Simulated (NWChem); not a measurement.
# InH3O3 (In(OH)3): levels of theory compared

Aim: a comparison of 3 runs (HF/STO-3G, HF/3-21G, BP86/def2-TZVP) of InH3O3 (In(OH)3). 

Program for the calculation: NWChem 7.3.0.

## (1) The molecule

InH3O3: 7 atoms, total charge 0, spin state singlet. SMILES: `[OH][In]([OH])[OH]`. Geometry: a GFN2-xTB relaxation, a rough one for these elements and not checked as a minimum.

Bond lengths: In1–O2 1.931 Å, In1–O4 1.932 Å, In1–O6 1.932 Å, O2–H3 0.957 Å, O4–H5 0.957 Å, O6–H7 0.957 Å. Angles: O2–In1–O4 120.0°, O2–In1–O6 120.0°, O4–In1–O6 120.0°, In1–O2–H3 109.8°, In1–O4–H5 109.8°, In1–O6–H7 109.8°.

## (2) Energy and gradient at HF/STO-3G (run 1)

calc.nw reads:

```
echo
start calc
memory total 2200 mb

geometry units au noautosym nocenter noautoz
 In  -0.00011338  -0.00062361   0.00162516
 O    3.48217943   0.65705777   0.87496209
 H    4.45330969  -0.85969311   0.70919532
 O   -2.45775890   2.69418254   0.14624590
 H   -1.65810239   4.22404811   0.68563043
 O   -1.02411818  -3.35114582  -1.02568665
 H   -2.79537737  -3.36380699  -1.39199116
end

basis spherical bse
 * library STO-3G
end

scf
 thresh 1e-08
 maxiter 80
end

task scf gradient
```

On the command line:

```bash
nwchem calc.nw > calc.out
```

The log of the run:

```text
[...]
  functions       =    45
[...]
  wavefunction    = RHF
[...]
         Total SCF energy =  -5906.161756017907
      One-electron energy =  -8991.110949104293
      Two-electron energy =   2679.830929309253
 Nuclear repulsion energy =    405.118263777133
        Time for solution =      3.9s
[...]
                         RHF ENERGY GRADIENTS
    atom               coordinates                        gradient
                 x          y          z           x          y          z
   1 In     -0.000113  -0.000624   0.001625    0.000007   0.000118   0.000168
   2 O       3.482179   0.657058   0.874962    0.031317  -0.030174  -0.000879
   3 H       4.453310  -0.859693   0.709195   -0.020747   0.032227   0.003507
   4 O      -2.457759   2.694183   0.146246    0.009434   0.040831   0.011868
   5 H      -1.658102   4.224048   0.685630   -0.016933  -0.032687  -0.011481
   6 O      -1.024118  -3.351146  -1.025687   -0.040704  -0.010720  -0.011000
   7 H      -2.795377  -3.363807  -1.391991    0.037626   0.000404   0.007818
[...]
```

It took 5.7 s on 1 thread of AMD EPYC 9R45 (Zen 5), shared host; peak memory 0.1 GiB.

## (3) Energy and forces at HF/3-21G (run 2)

input.nw reads:

```
start input
memory 2200 mb
geometry units atomic noautosym nocenter noautoz
In    -0.00011338    -0.00062361     0.00162516
O      3.48217943     0.65705777     0.87496209
H      4.45330969    -0.85969311     0.70919532
O     -2.45775890     2.69418254     0.14624590
H     -1.65810239     4.22404811     0.68563043
O     -1.02411818    -3.35114582    -1.02568665
H     -2.79537737    -3.36380699    -1.39199116
end
basis "ao basis" spherical bse
In library 3-21G
O library 3-21G
H library 3-21G
end
scf
thresh 1e-08
maxiter 80
noprint "final vectors analysis"
end
task scf gradient
```

On the command line:

```bash
nwchem input.nw > input.out
```

The log of the run:

```text
[...]
  functions       =    64
[...]
  wavefunction    = RHF
[...]
         Total SCF energy =  -5939.862711610433
      One-electron energy =  -9014.646557309890
      Two-electron energy =   2669.665581922325
 Nuclear repulsion energy =    405.118263777133
        Time for solution =      3.8s
[...]
                         RHF ENERGY GRADIENTS
    atom               coordinates                        gradient
                 x          y          z           x          y          z
   1 In     -0.000113  -0.000624   0.001625    0.000084   0.000248   0.000182
   2 O       3.482179   0.657058   0.874962   -0.001407  -0.001527  -0.000708
   3 H       4.453310  -0.859693   0.709195   -0.017796   0.004430  -0.002577
   4 O      -2.457759   2.694183   0.146246    0.002111  -0.000424   0.000284
   5 H      -1.658102   4.224048   0.685630    0.005742  -0.017408  -0.003033
   6 O      -1.024118  -3.351146  -1.025687   -0.000739   0.001771   0.000233
   7 H      -2.795377  -3.363807  -1.391991    0.012004   0.012910   0.005620
[...]
```

Wall time 5.7 s (1 thread of AMD EPYC 9R45 (Zen 5), shared host); peak memory 0.1 GiB.

## (4) Energy and forces at BP86/def2-TZVP (core potential) (run 3)

input.nw reads:

```
start input
memory total 2200 mb

geometry units angstrom noautosym nocenter noautoz
 In    -0.000060    -0.000330     0.000860
 O      1.842690     0.347700     0.463010
 H      2.356590    -0.454930     0.375290
 O     -1.300590     1.425700     0.077390
 H     -0.877430     2.235270     0.362820
 O     -0.541940    -1.773350    -0.542770
 H     -1.479250    -1.780050    -0.736610
end

basis spherical bse
 * library def2-TZVP
end

ecp bse
 In library def2-TZVP
end

dft
 xc becke88 perdew86
 grid fine
 convergence energy 1e-08
 maxiter 100
 mulliken
end

task dft gradient
```

On the command line:

```bash
nwchem input.nw > input.out
```

The log of the run:

```text
[...]
          Wavefunction type:  closed shell.
          No. of atoms     :     7
          No. of electrons :    48
[...]
          Charge           :     0
          Spin multiplicity:     1
[...]
          AO basis - number of functions:   161
[...]
              XC Information
              --------------
                    Becke 1988 Exchange Functional  1.000
                Perdew 1981 Correlation Functional  1.000 local
                Perdew 1986 Correlation Functional  1.000 non-local
[...]
 d= 0,ls=0.0,diis     1   -417.6812389757 -6.20D+02  2.00D-02  1.86D+00     5.6
[...]
 d= 0,ls=0.0,diis    10   -417.8777479074 -9.89D-09  4.01D-07  3.23D-09    45.4
         Total DFT energy =     -417.877747907416
      One electron energy =    -1052.582250466344
           Coulomb energy =      475.832184869919
    Exchange-Corr. energy =      -43.851629421774
 Nuclear repulsion energy =      202.723947110783
[...]
  wavefunction    = closed shell
                         DFT ENERGY GRADIENTS
    atom               coordinates                        gradient
                 x          y          z           x          y          z
   1 In     -0.000113  -0.000624   0.001625    0.000072   0.000228   0.000077
   2 O       3.482179   0.657058   0.874962   -0.019402  -0.017097  -0.008135
   3 H       4.453309  -0.859693   0.709195   -0.010888   0.012610   0.000805
   4 O      -2.457759   2.694182   0.146246    0.025424  -0.008794   0.003117
   5 H      -1.658102   4.224048   0.685630   -0.005130  -0.015194  -0.004763
   6 O      -1.024118  -3.351146  -1.025687   -0.006029   0.025694   0.005002
   7 H      -2.795377  -3.363807  -1.391991    0.015953   0.002553   0.003896
[...]
```

Run time: 60 s. Hardware: 1 thread of AMD EPYC 9R45 (Zen 5), shared host; peak memory 0.15 GiB.

## (5) The series

| run | level | iteration cap | module | energy (Eh) | dipole moment (D) | HOMO energy (eV) | LUMO energy (eV) | wall time |
| --- | --- | --- | --- | --- | --- | --- | --- | --- |
| 1 | HF/STO-3G | 80 | scf | -5906.161756 | 0.01 | -8.28 | 7.19 | 5.7 s |
| 2 | HF/3-21G | 80 | scf | -5939.862712 | 0.02 | – | – | 5.7 s |
| 3 | BP86/def2-TZVP (core potential) | 100 | dft | -417.877748 | 0.01 | -7.14 | -2.65 | 60 s |

## (6) Results

| quantity | value |
| --- | --- |
| run 3: total energy | -417.87775 Eh |
| run 3: dipole moment | 0.01 D |
| run 3: HOMO energy | -7.14 eV |
| run 3: LUMO energy | -2.65 eV |
| run 3: HOMO–LUMO gap | 4.49 eV |
| run 3: largest force on an atom | 1.394 eV/Å |

**Reading.** Some runs of one species differ in core potentials or relativity; totals across that change don't compare. In run 1 the basis is minimal, so the values are rough. In runs 1, 2 relativity is left out where basis or elements ask for it. All runs together took 72 s, the longest 60 s.
